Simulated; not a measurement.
**ZnIn3: a trial structure relaxed**

Aim: relax ZnIn3 from this start, Ni3Sn (D0_19) type (P6_3/mmc, No. 194), and see where it ends.

Method: DFT PBE, scalar-relativistic, plane waves, PAW.

### 1 The structure to begin with

Symmetry: P6_3/mmc, No. 194, hexagonal system. The conventional cell has a = 6.594 Å, b = 6.594 Å, c = 5.293 Å, α = 90.00°, β = 90.00°, γ = 120.00°. Zn (site symmetry -6m2) has 12 In at 3.26 to 3.30 Å as nearest neighbours. In (site symmetry mm2) is surrounded by 4 Zn at 3.26 to 3.30 Å and 8 In at 3.26 to 3.30 Å.

Structure file:

```cif
data_structure
_symmetry_space_group_name_H-M 'P 1'
_symmetry_Int_Tables_number 1
_cell_length_a 6.5944
_cell_length_b 6.5944
_cell_length_c 5.2931
_cell_angle_alpha 90.000
_cell_angle_beta 90.000
_cell_angle_gamma 120.000
_cell_volume 199.34
loop_
_atom_site_label
_atom_site_type_symbol
_atom_site_fract_x
_atom_site_fract_y
_atom_site_fract_z
_atom_site_occupancy
Zn1 Zn 0.33333 0.66667 0.25000 1
Zn2 Zn 0.66667 0.33333 0.75000 1
In1 In 0.83300 0.66600 0.25000 1
In2 In 0.16700 0.83300 0.75000 1
In3 In 0.33400 0.16700 0.25000 1
In4 In 0.16700 0.33400 0.75000 1
In5 In 0.83300 0.16700 0.25000 1
In6 In 0.66600 0.83300 0.75000 1
```

### 2 A first look at the start

Input file input.yaml:

```yaml
crystal:
  lattice:
    - [6.5944346659, 0.0, 0.0]
    - [-3.2972173329, 5.7109479443, 0.0]
    - [0.0, 0.0, 5.29305129]
  atoms:
    - { symbol: Zn, position: [0.3333333333, 0.6666666667, 0.25] }
    - { symbol: Zn, position: [0.6666666667, 0.3333333333, 0.75] }
    - { symbol: In, position: [0.833, 0.666, 0.25] }
    - { symbol: In, position: [0.167, 0.833, 0.75] }
    - { symbol: In, position: [0.334, 0.167, 0.25] }
    - { symbol: In, position: [0.167, 0.334, 0.75] }
    - { symbol: In, position: [0.833, 0.167, 0.25] }
    - { symbol: In, position: [0.666, 0.833, 0.75] }
basis:
  ecutwfc: 420
kpoints:
  mp_grid: { grid: [3, 3, 4] }
hamiltonian:
  xc: pbe
scf:
  occupations: { method: gaussian, width: 0.1 }
  lower_state_search: "off"
output:
  forces: true
  stress: true
  eigenvalues: true
```

Started as:

```console
$ dft run input.yaml --threads 1 --pin off --max-ram 2560MiB --backend cpu --events-out ev --progress --plain --runs-dir out
```

The log of the run (excerpt; [...] marks lines left out):

```text
Warning: RAYON_NUM_THREADS=1 ignored (pool sized by the plan → 1); use --threads N
[...]
Pseudopotentials: kind: paw
Pseudopotential: Zn, paw, valence charge 12, recommended cutoff 420 eV (normal), Zn.paw
Pseudopotential: In, paw, valence charge 13, recommended cutoff 420 eV (normal), In.paw
Functional definition: PBE
[...]
Crystal: 8 atoms, lattice volume = 199.339 Å³
Basis set: ecut = 420 eV, 3869 PW (Γ), exchange–correlation on 90×90×72 points (8 copies of the dense FFT grid, shifted against one another)
Bands: 62, of which v1, the nominal top of the filled ones, is band 51 counted from 1 (50 counted from 0)
Symmetry: 24 space group operations
Space group: P63/mmc (ITA 194), of the structure as read, at distance tolerance 5.8e-5 Å
[...]
Entropy (-TS):   -0.040386 eV (-5.048 meV/atom)
Fermi energy:    9.532986 eV
[...]
--- Forces (eV/Å), atoms counted from 1 ---
  atom   1  Zn    -0.00000000     0.00000000     0.00000000
  atom   2  Zn     0.00000000    -0.00000000     0.00000000
  atom   3  In    -0.00000000    -0.27374264     0.00000000
  atom   4  In     0.23706808    -0.13687132     0.00000000
  atom   5  In     0.23706808     0.13687132     0.00000000
  atom   6  In     0.00000000     0.27374264     0.00000000
  atom   7  In    -0.23706808     0.13687132     0.00000000
  atom   8  In    -0.23706808    -0.13687132     0.00000000
[...]
--- Stress (GPa, compression-positive) ---
        0.732172       0.000000       0.000000
       -0.000000       0.732172       0.000000
        0.000000       0.000000      -2.900845
  P = ⅓ Tr σ = -0.4788 GPa (-4.788 kbar)
--- Band table (eV; the first three rows and the last of 9) ---
[...]
```

Wall time 12 s (1 thread of Arm Neoverse V1, shared host); peak memory 0.46 GiB.

The probe gives pressure -0.5 GPa, largest force 0.27 eV/Å, gap on this mesh none (metal). The gap decides the next run's mesh: 6×6×8 points.

[end of part 1 of 3]
